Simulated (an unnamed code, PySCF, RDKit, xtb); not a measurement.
# Isomers of TaCl4F, a sample narrowed down

A sample of isomers of TaCl4F is drawn. Aim: find which of them has the lowest free energy at 298.15 K, then its properties. The sample is small against all isomers, and the most stable one of this formula need not be in it. One structure proposed beforehand is put among the starts (marked given), to see whether the search confirms or beats it.

Plan: many cheap relaxations first (GFN2-xTB), then density-functional screening, relaxation at PBE0-D4/def2-SVP, vibrations (at GFN2-xTB) and a final energy. The numbers are computed, not measured.

3 further runs of the same task are left out: 3 set aside as unsound or not needed.

## 1. Drawing up candidates

Isomers were drawn by moving bonds and hydrogen atoms under normal valences; this is a sample, not all of them. O–O, O–halogen and N–halogen bonds and N–N–N chains are not drawn. That gives 1 candidate.

```
label                         SMILES     spin
 c475  [F][Ta]([Cl])([Cl])([Cl])[Cl]  singlet
```

Candidates are built by distance geometry, with a force field where one applies, in up to four conformers (letters a to d). 6 more come from a given structure, shaken or with two atoms exchanged.

## 2. Search with GFN2-xTB

All 8 starts are relaxed the same way. One of them, c758 (given structure shaken), in full:

start.xyz reads:

```xyz
6
c758
Cl    -1.833761    -1.760270     0.713977
Cl     1.154715    -2.084348     1.177085
Cl     2.270807     0.944769    -1.290455
Cl     0.459247     1.976665     1.138423
F     -1.044082     1.282174    -1.503772
Ta    -0.210502    -0.786082    -0.505885
```

Launch:

```sh
$ xtb start.xyz --gfn 2 --opt --uhf 2
```

The program printed (excerpt; [...] marks lines left out):

```text
* xtb version 6.7.1
[...]
          :  # basis functions                  54          :
[...]
          :  # electrons                        40          :
[...]
          :  Hamiltonian                  GFN2-xTB          :
[...]
          :  net charge                          0          :
          :  unpaired electrons                  2          :
[...]
   *** convergence criteria satisfied after 31 iterations ***
[...]
   *** GEOMETRY OPTIMIZATION CONVERGED AFTER 20 ITERATIONS ***
[...]
   *** convergence criteria satisfied after 3 iterations ***
[...]
         ::                     SUMMARY                     ::
         :::::::::::::::::::::::::::::::::::::::::::::::::::::
         :: total energy             -25.101729912615 Eh    ::
         :: gradient norm              0.000232569907 Eh/a0 ::
         :: HOMO-LUMO gap              1.572684073065 eV    ::
         ::.................................................::
         :: SCC energy               -25.117808496572 Eh    ::
         :: -> isotropic ES            0.050150588010 Eh    ::
         :: -> anisotropic ES         -0.003053630983 Eh    ::
         :: -> anisotropic XC         -0.001288858956 Eh    ::
         :: -> dispersion             -0.007048334252 Eh    ::
         :: repulsion energy           0.016078583957 Eh    ::
         :: add. restraining           0.000000000000 Eh    ::
         :: total charge              -0.000000000001 e     ::
         :::::::::::::::::::::::::::::::::::::::::::::::::::::
[...]
        21        1.0000           -0.3905492             -10.6274 (HOMO)
        22                         -0.3327542              -9.0547 (LUMO)
[...]
     #   Z          covCN         q      C6AA      α(0)
     1  17 Cl       0.758    -0.203   105.351    15.701
     2  17 Cl       0.762    -0.275   107.720    15.876
     3  17 Cl       1.292    -0.067   101.258    15.395
     4  17 Cl       1.292    -0.066   101.254    15.395
     5   9 F        0.660    -0.382    13.321     4.308
     6  73 Ta       3.623     0.993   169.054    19.270
[...]
     #   Z sym  total        # sym  WBO       # sym  WBO       # sym  WBO
 ---------------------------------------------------------------------------
     1  17 Cl   1.401 --     6 Ta   1.181
     2  17 Cl   1.308 --     6 Ta   1.130
     3  17 Cl   1.257 --     6 Ta   0.651     4 Cl   0.490
     4  17 Cl   1.259 --     6 Ta   0.653     3 Cl   0.490
     5   9 F    1.095 --     6 Ta   0.959
     6  73 Ta   4.575 --     1 Cl   1.181     2 Cl   1.130     5 F    0.959
                             4 Cl   0.653     3 Cl   0.651
 ---------------------------------------------------------------------------
[...]
molecular dipole:
                 x           y           z       tot (Debye)
 q only:        0.223      -0.035       0.171
   full:        0.053      -0.582       0.361       1.745
molecular quadrupole (traceless):
[...]
          | TOTAL ENERGY              -25.101729912615 Eh   |
          | GRADIENT NORM               0.000232569907 Eh/α |
          | HOMO-LUMO GAP               1.572684073065 eV   |
           -------------------------------------------------
[...]
```

## 3. What the search left

8 of the 8 relaxations converged; 4 ended on a minimum already found. 4 distinct structures remain:

```
label    start                   SMILES after     spin  energy (kcal/mol)
 c192  altered  [F][Ta]([Cl])([Cl])([Cl])[Cl]  singlet                0.0
 c283  altered  [F][Ta]([Cl])([Cl])([Cl])[Cl]  singlet                3.4
c475a    given  [F][Ta]([Cl])([Cl])([Cl])[Cl]  singlet                3.8
 c758  altered  [F][Ta]([Cl])([Cl])([Cl])[Cl]  triplet               58.9
```

GFN2-xTB has no spin polarisation, so it can't rank spin states and is rough for open shells.

## 4. Screening with a density functional

A choice of the minima (the low ones first, few conformers of a pattern, up to a cap) and the lowest that fell apart get a single point at r2SCAN-D4/def2-SVP on the tight-binding geometry. The first, c475a:

input.yaml reads:

```yaml
crystal:
  periodic: [false, false, false]
  atoms:
    - {symbol: Cl, position_ang: [-2.007269, -0.989257, 0.556752]}
    - {symbol: Cl, position_ang: [1.085871, -1.702613, 0.887244]}
    - {symbol: Cl, position_ang: [1.849062, 0.488007, -1.306777]}
    - {symbol: Cl, position_ang: [0.082742, 1.618709, 1.445177]}
    - {symbol: F, position_ang: [-0.952972, 0.533449, -1.573113]}
    - {symbol: Ta, position_ang: [-0.015335, -0.012395, -0.055582]}
basis:
  gaussian:
    orbitals: def2-SVP
scf:
  lower_state_search: "off"
hamiltonian:
  xc: {name: r2SCAN}
  dispersion: d4
output: {orbitals: {seedname: orbitals}}
```

Launch:

```sh
$ dft run input.yaml --threads 2 --pin off --max-ram 5220MiB --events-out events.jsonl --progress --plain --runs-dir runs
```

The program printed (excerpt; [...] marks lines left out):

```text
Warning: RAYON_NUM_THREADS=2 ignored (pool sized by the plan → 2); use --threads N
Functional definition: r2SCAN
  name "r2SCAN"
[...]
1232 factors; their error is unknown
[...]
mean field -54346.66268882 eV, -1997.2030163231 hartree, gradient 3.2e-6 eV, S^2 0.000000; 0 other end points of the search recorded, 0 dependent functions left out
reference -54346.66270945 eV, -1997.2030170811 hartree; 45, 45 occupied and 73, 73 virtual orbitals, 1232 factors
Total energy: -54346.72218266 eV, -1997.2052026815 hartree
Checks for a lower state left out: stability, starts, cluster_reference, orbital_swaps, neighbouring_geometries, increment
```

It took 1.5 s on 2 threads of Intel Xeon 6975P-C (Granite Rapids), shared host; peak memory 0.18 GiB.

Relative energies in kcal/mol, each column from its lowest structure that stays in one piece:

```
label                         SMILES     spin  GFN2-xTB  r2SCAN-D4/def2-SVP
 c283  [F][Ta]([Cl])([Cl])([Cl])[Cl]  singlet       3.4                 0.0
 c192  [F][Ta]([Cl])([Cl])([Cl])[Cl]  singlet       0.0                 1.2
c475a  [F][Ta]([Cl])([Cl])([Cl])[Cl]  singlet       3.8                 1.5
 c758  [F][Ta]([Cl])([Cl])([Cl])[Cl]  triplet      58.9                81.7
```

## 5. Third filter: density-functional geometries

3 candidates are relaxed at PBE0-D4/def2-SVP (chosen among the lowest in one piece). The first, c475a:

input.yaml, as its differences from that of step 4:

```diff
@@ -10,9 +10,6 @@
 basis:
-  gaussian:
-    orbitals: def2-SVP
-scf:
-  lower_state_search: "off"
-hamiltonian:
-  xc: {name: r2SCAN}
-  dispersion: d4
-output: {orbitals: {seedname: orbitals}}
+  gaussian: {orbitals: def2-SVP}
+total_charge: 0
+hamiltonian: {xc: {name: PBE0}, dispersion: d4}
+scf: {lower_state_search: off}
+relax: {f_tol: 0.006}
```

Launch:

```sh
$ dft run input.yaml --threads 2 --pin off --max-ram 5220MiB --events-out events.jsonl --progress --plain --runs-dir runs
```

The program printed (excerpt; [...] marks lines left out):

```text
Warning: RAYON_NUM_THREADS=2 ignored (pool sized by the plan → 2); use --threads N
[...]
Functional definition: PBE0
  name "PBE0"
[...]
1173 factors; integrals over basis functions are off by at most 1.6e-4 eV
[...]
mean field -54330.29413366 eV, -1996.6014830160 hartree, gradient 6.4e-6 eV, S^2 0.000000; 0 other end points of the search recorded, 0 dependent functions left out
[...]
reference -54330.29417996 eV, -1996.6014847176 hartree; 45, 45 occupied and 73, 73 virtual orbitals, 1173 factors
relax step   1: F+E_penalty+E_count = -54330.51554891 eV  Δ(F+E_penalty+E_count) = +0.000e0 eV  max|allowed force component| = 1.307e0 eV/Å  Δτ_max = 0.0000 Å  (16 SCF iters, accepted)
[...]
relax step   7: F+E_penalty+E_count = -54330.66458301 eV  Δ(F+E_penalty+E_count) = +7.432e-6 eV  max|allowed force component| = 8.539e-3 eV/Å  Δτ_max = 0.0065 Å  (23 SCF iters, rejected (line search))
[...]
relax step   8: F+E_penalty+E_count = -54330.66461217 eV  Δ(F+E_penalty+E_count) = -2.173e-5 eV  max|allowed force component| = 2.138e-3 eV/Å  Δτ_max = 0.0032 Å  (16 SCF iters, accepted)
Total energy: -54330.66465828 eV, -1996.6150995448 hartree
Atom 0 at    -2.052627    -0.750340     0.790355 Å, force    -0.000159    -0.001176    -0.001037 eV/Å
Atom 1 at     1.027407    -1.927342     0.585749 Å, force    -0.001332    -0.000254     0.001766 eV/Å
Atom 2 at     1.902903     0.762878    -1.117850 Å, force    -0.000237     0.001130    -0.001223 eV/Å
Atom 3 at     0.053968     1.703916     1.450288 Å, force     0.000614    -0.001733    -0.001671 eV/Å
Atom 4 at    -0.871306     0.152918    -1.698618 Å, force    -0.000777     0.000881     0.000027 eV/Å
Atom 5 at    -0.018245    -0.006129    -0.056222 Å, force     0.001891     0.001152     0.002138 eV/Å
Dipole moment:     0.062778    -0.012953     0.120213 e Å
Checks for a lower state left out: stability, starts, cluster_reference, orbital_swaps, neighbouring_geometries, increment
```

Wall time 16 s (2 threads of Intel Xeon 6975P-C (Granite Rapids), shared host); peak memory 0.29 GiB.

Energy change by step (eV): 0.0000, -0.0870, -0.1059, -0.1363, -0.1373, -0.1490, -0.1490, -0.1491.

After the run. Bond lengths: Cl1–Ta6 2.326 Å, Cl2–Ta6 2.280 Å, Cl3–Ta6 2.326 Å, Cl4–Ta6 2.280 Å, F5–Ta6 1.858 Å. Angles: Cl1–Ta6–Cl2 91.7°, Cl1–Ta6–Cl3 174.0°, Cl1–Ta6–Cl4 91.6°, Cl1–Ta6–F5 87.0°, Cl2–Ta6–Cl3 91.6°, Cl2–Ta6–Cl4 115.6°, Cl2–Ta6–F5 122.1°, Cl3–Ta6–Cl4 91.6°, Cl3–Ta6–F5 87.0°, Cl4–Ta6–F5 122.3°.

## 6. The relaxed candidates

```
label     spin  r2SCAN-D4/def2-SVP (kcal/mol)  PBE0-D4/def2-SVP, relaxed (kcal/mol)   time                   note
 c192  singlet                            1.2                                   0.0  9.6 s                       
 c283  singlet                            0.0                                   0.6   10 s  same minimum as c475a
c475a  singlet                            1.5                                   0.6   16 s
```

c192: Bond lengths: Cl1–Ta6 2.283 Å, Cl2–Ta6 2.325 Å, Cl3–Ta6 2.283 Å, Cl4–Ta6 2.283 Å, F5–Ta6 1.882 Å. Angles: Cl1–Ta6–Cl2 91.2°, Cl1–Ta6–Cl3 120.0°, Cl1–Ta6–Cl4 120.0°, Cl1–Ta6–F5 88.8°, Cl2–Ta6–Cl3 91.2°, Cl2–Ta6–Cl4 91.2°, Cl2–Ta6–F5 180.0°, Cl3–Ta6–Cl4 119.9°, Cl3–Ta6–F5 88.8°, Cl4–Ta6–F5 88.8°.

c283: Bond lengths: Cl1–Ta6 2.326 Å, Cl2–Ta6 2.280 Å, Cl3–Ta6 2.326 Å, Cl4–Ta6 2.280 Å, F5–Ta6 1.858 Å. Angles: Cl1–Ta6–Cl2 91.6°, Cl1–Ta6–Cl3 173.9°, Cl1–Ta6–Cl4 91.6°, Cl1–Ta6–F5 87.0°, Cl2–Ta6–Cl3 91.6°, Cl2–Ta6–Cl4 115.5°, Cl2–Ta6–F5 122.3°, Cl3–Ta6–Cl4 91.6°, Cl3–Ta6–F5 87.0°, Cl4–Ta6–F5 122.2°.

c475a: Bond lengths: Cl1–Ta6 2.326 Å, Cl2–Ta6 2.280 Å, Cl3–Ta6 2.326 Å, Cl4–Ta6 2.280 Å, F5–Ta6 1.858 Å. Angles: Cl1–Ta6–Cl2 91.7°, Cl1–Ta6–Cl3 174.0°, Cl1–Ta6–Cl4 91.6°, Cl1–Ta6–F5 87.0°, Cl2–Ta6–Cl3 91.6°, Cl2–Ta6–Cl4 115.6°, Cl2–Ta6–F5 122.1°, Cl3–Ta6–Cl4 91.6°, Cl3–Ta6–F5 87.0°, Cl4–Ta6–F5 122.3°.

## 7. Harmonic analysis of the finalists

The lowest few in one piece go on as finalists. In this search the thermal terms come from GFN2-xTB at its own nearest minimum. The first, c475a:

start.xyz reads:

```xyz
6
c475a
Cl    -2.052627    -0.750340     0.790355
Cl     1.027407    -1.927342     0.585749
Cl     1.902903     0.762878    -1.117850
Cl     0.053968     1.703916     1.450288
F     -0.871306     0.152918    -1.698618
Ta    -0.018245    -0.006129    -0.056222
```

Launch:

```sh
$ xtb start.xyz --gfn 2 --ohess tight
```

The program printed (excerpt; [...] marks lines left out):

```text
* xtb version 6.7.1
[...]
          :  # basis functions                  54          :
[...]
          :  # electrons                        40          :
[...]
          :  Hamiltonian                  GFN2-xTB          :
[...]
          :  net charge                          0          :
          :  unpaired electrons                  0          :
[...]
   *** convergence criteria satisfied after 14 iterations ***
[...]
   *** GEOMETRY OPTIMIZATION CONVERGED AFTER 11 ITERATIONS ***
[...]
   *** convergence criteria satisfied after 3 iterations ***
[...]
         ::                     SUMMARY                     ::
         :::::::::::::::::::::::::::::::::::::::::::::::::::::
         :: total energy             -25.190051228320 Eh    ::
         :: gradient norm              0.000113279160 Eh/a0 ::
         :: HOMO-LUMO gap              2.890400990266 eV    ::
         ::.................................................::
         :: SCC energy               -25.208289623832 Eh    ::
         :: -> isotropic ES            0.062471988213 Eh    ::
         :: -> anisotropic ES          0.000046521756 Eh    ::
         :: -> anisotropic XC         -0.000262608474 Eh    ::
         :: -> dispersion             -0.007343077379 Eh    ::
         :: repulsion energy           0.018238395512 Eh    ::
         :: add. restraining           0.000000000000 Eh    ::
         :: total charge               0.000000000000 e     ::
         :::::::::::::::::::::::::::::::::::::::::::::::::::::
[...]
        20        2.0000           -0.4547143             -12.3734 (HOMO)
        21                         -0.3484942              -9.4830 (LUMO)
[...]
     #   Z          covCN         q      C6AA      α(0)
     1  17 Cl       0.765    -0.258   107.170    15.836
     2  17 Cl       0.766    -0.158   103.912    15.593
     3  17 Cl       0.765    -0.258   107.171    15.836
     4  17 Cl       0.766    -0.158   103.917    15.594
     5   9 F        0.660    -0.366    13.119     4.275
     6  73 Ta       3.676     1.198   158.435    18.639
[...]
          | TOTAL ENERGY              -25.190051228327 Eh   |
          | TOTAL ENTHALPY            -25.173859538981 Eh   |
          | TOTAL FREE ENERGY         -25.221969204942 Eh   |
          | GRADIENT NORM               0.000113217956 Eh/α |
[...]
```

## 8. Thermal terms of the finalists

As xtb prints them, at 298.15 K, with its own treatment of low modes:

```
label                         SMILES     spin  lowest mode (cm⁻¹)  zero-point (kcal/mol)  G − E (kcal/mol)
 c192  [F][Ta]([Cl])([Cl])([Cl])[Cl]  singlet                  69                    3.5             -19.5
c475a  [F][Ta]([Cl])([Cl])([Cl])[Cl]  singlet                  44                    3.4             -20.0
```

## 9. Last filter: a higher level

Single points at CCSD(T)/def2-SVP + MP2/def2-TZVPP - MP2/def2-SVP on the refined geometries decide the order.

c192, CCSD(T)/def2-SVP:

input.yaml reads:

```yaml
crystal:
  periodic: [false, false, false]
  atoms:
    - symbol: Cl
      position_ang: [-1.838741, -1.179937, -0.579260]
    - symbol: Cl
      position_ang: [0.813785, -1.494401, 1.346601]
    - symbol: Cl
      position_ang: [1.906165, -0.367838, -1.548757]
    - symbol: Cl
      position_ang: [0.100111, 1.719870, 1.279827]
    - symbol: F
      position_ang: [-0.529716, 1.254866, -1.540407]
    - symbol: Ta
      position_ang: [0.071351, 0.025365, -0.249190]
basis:
  gaussian:
    orbitals: def2-SVP
correlation:
  method: ccsd_t
  frozen_orbitals: {Ta: 0, Cl: 5, F: 1}
```

Launch:

```sh
$ dft run input.yaml --threads 2 --pin off --max-ram 5220MiB --events-out events.jsonl --progress --plain --runs-dir runs
```

The program printed (excerpt; [...] marks lines left out):

```text
Warning: RAYON_NUM_THREADS=2 ignored (pool sized by the plan → 2); use --threads N
Functional definition: HF
  name "HF"
[...]
1082 factors; integrals over basis functions are off by at most 9.0e-4 eV
[...]
mean field -54244.74786326 eV, -1993.4577155641 hartree, gradient 1.1e-6 eV, S^2 0.000000; 0 other end points of the search recorded, 0 dependent functions left out
21 core orbitals not correlated: weight in the atoms' cores, before any rotation towards them, 1.000 or more for the frozen orbitals, at most 0.000 for the correlated occupied ones
reference -54244.74786326 eV, -1993.4577155641 hartree; 24, 24 occupied and 73, 73 virtual orbitals, 1082 factors
second order -27.59322985 eV of doubles, -0.00000000 eV of singles
cycle   1  -27.10804811 eV  change    4.9e-1 eV  update   2.1e-1
[...]
cycle  12  -28.11266781 eV  change    1.5e-5 eV  update   9.6e-6
perturbative correction -0.99048848 eV, -0.0363997801 hartree
Total energy: -54273.85101954 eV, -1994.5272368307 hartree
```

It took 13 s on 2 threads of Intel Xeon 6975P-C (Granite Rapids), shared host; peak memory 0.62 GiB.

## 10. c192 at MP2/def2-TZVPP

input.yaml reads:

```yaml
crystal:
  periodic: [false, false, false]
  atoms:
    - {symbol: Cl, position_ang: [-1.838741, -1.179937, -0.579260]}
    - {symbol: Cl, position_ang: [0.813785, -1.494401, 1.346601]}
    - {symbol: Cl, position_ang: [1.906165, -0.367838, -1.548757]}
    - {symbol: Cl, position_ang: [0.100111, 1.719870, 1.279827]}
    - {symbol: F, position_ang: [-0.529716, 1.254866, -1.540407]}
    - {symbol: Ta, position_ang: [0.071351, 0.025365, -0.249190]}
basis:
  gaussian:
    orbitals: def2-TZVPP
correlation:
  method: mp2
  frozen_orbitals: {Ta: 0, Cl: 5, F: 1}
```

Launch:

```sh
$ dft run input.yaml --threads 2 --pin off --max-ram 5220MiB --events-out events.jsonl --progress --plain --runs-dir runs
```

The program printed:

```text
Warning: RAYON_NUM_THREADS=2 ignored (pool sized by the plan → 2); use --threads N
[... 2 set-up lines as earlier in the session ...]
  exchange = exact_x
  correlation = 0
1574 factors; integrals over basis functions are off by at most 5.4e-4 eV
mean field evaluation 1: about -54259.5272 eV, gradient 5.2e1 eV
mean field evaluation 2: about -54259.8213 eV, gradient 5.3e1 eV
mean field evaluation 4: about -54266.0615 eV, gradient 3.2e0 eV
mean field evaluation 8: about -54266.1326 eV, gradient 5.3e-1 eV
mean field evaluation 16: about -54266.1353 eV, gradient 1.9e-6 eV
mean field -54266.13534525 eV, -1994.2436910303 hartree, gradient 1.9e-6 eV, S^2 0.000000; 0 other end points of the search recorded, 0 dependent functions left out
21 core orbitals not correlated: weight in the atoms' cores, before any rotation towards them, 1.000 or more for the frozen orbitals, at most 0.000 for the correlated occupied ones
reference -54266.13534525 eV, -1994.2436910303 hartree; 24, 24 occupied and 210, 210 virtual orbitals, 1574 factors
second order -38.55140862 eV of doubles, -0.00000000 eV of singles
Total energy: -54304.68675387 eV, -1995.6604291661 hartree
```

Run time: 5.4 s. Hardware: 2 threads of Intel Xeon 6975P-C (Granite Rapids), shared host; peak memory 0.72 GiB.

## 11. c475a at CCSD(T)/def2-SVP

input.yaml reads:

```yaml
crystal:
  periodic: [false, false, false]
  atoms:
    - {symbol: Cl, position_ang: [-2.052627, -0.750340, 0.790355]}
    - {symbol: Cl, position_ang: [1.027407, -1.927342, 0.585749]}
    - {symbol: Cl, position_ang: [1.902903, 0.762878, -1.117850]}
    - {symbol: Cl, position_ang: [0.053968, 1.703916, 1.450288]}
    - {symbol: F, position_ang: [-0.871306, 0.152918, -1.698618]}
    - {symbol: Ta, position_ang: [-0.018245, -0.006129, -0.056222]}
basis:
  gaussian:
    orbitals: def2-SVP
correlation:
  method: ccsd_t
  frozen_orbitals: {Ta: 0, Cl: 5, F: 1}
```

Launch:

```sh
$ dft run input.yaml --threads 2 --pin off --max-ram 5220MiB --events-out events.jsonl --progress --plain --runs-dir runs
```

The program printed (excerpt; [...] marks lines left out):

```text
Warning: RAYON_NUM_THREADS=2 ignored (pool sized by the plan → 2); use --threads N
[... 2 set-up lines as earlier in the session ...]
[...]
1085 factors; integrals over basis functions are off by at most 7.2e-4 eV
[...]
mean field -54244.67946620 eV, -1993.4552020185 hartree, gradient 3.6e-6 eV, S^2 0.000000; 0 other end points of the search recorded, 0 dependent functions left out
21 core orbitals not correlated: weight in the atoms' cores, before any rotation towards them, 1.000 or more for the frozen orbitals, at most 0.000 for the correlated occupied ones
reference -54244.67946620 eV, -1993.4552020185 hartree; 24, 24 occupied and 73, 73 virtual orbitals, 1085 factors
second order -27.57929835 eV of doubles, -0.00000000 eV of singles
cycle   1  -27.09051517 eV  change    4.9e-1 eV  update   2.1e-1
[...]
cycle  12  -28.09539980 eV  change    1.7e-5 eV  update   1.2e-5
perturbative correction -0.99067408 eV, -0.0364066010 hartree
Total energy: -54273.76554008 eV, -1994.5240955183 hartree
```

It took 13 s on 2 threads of Intel Xeon 6975P-C (Granite Rapids), shared host; peak memory 0.62 GiB.

(Continued in part 2 of 2.)
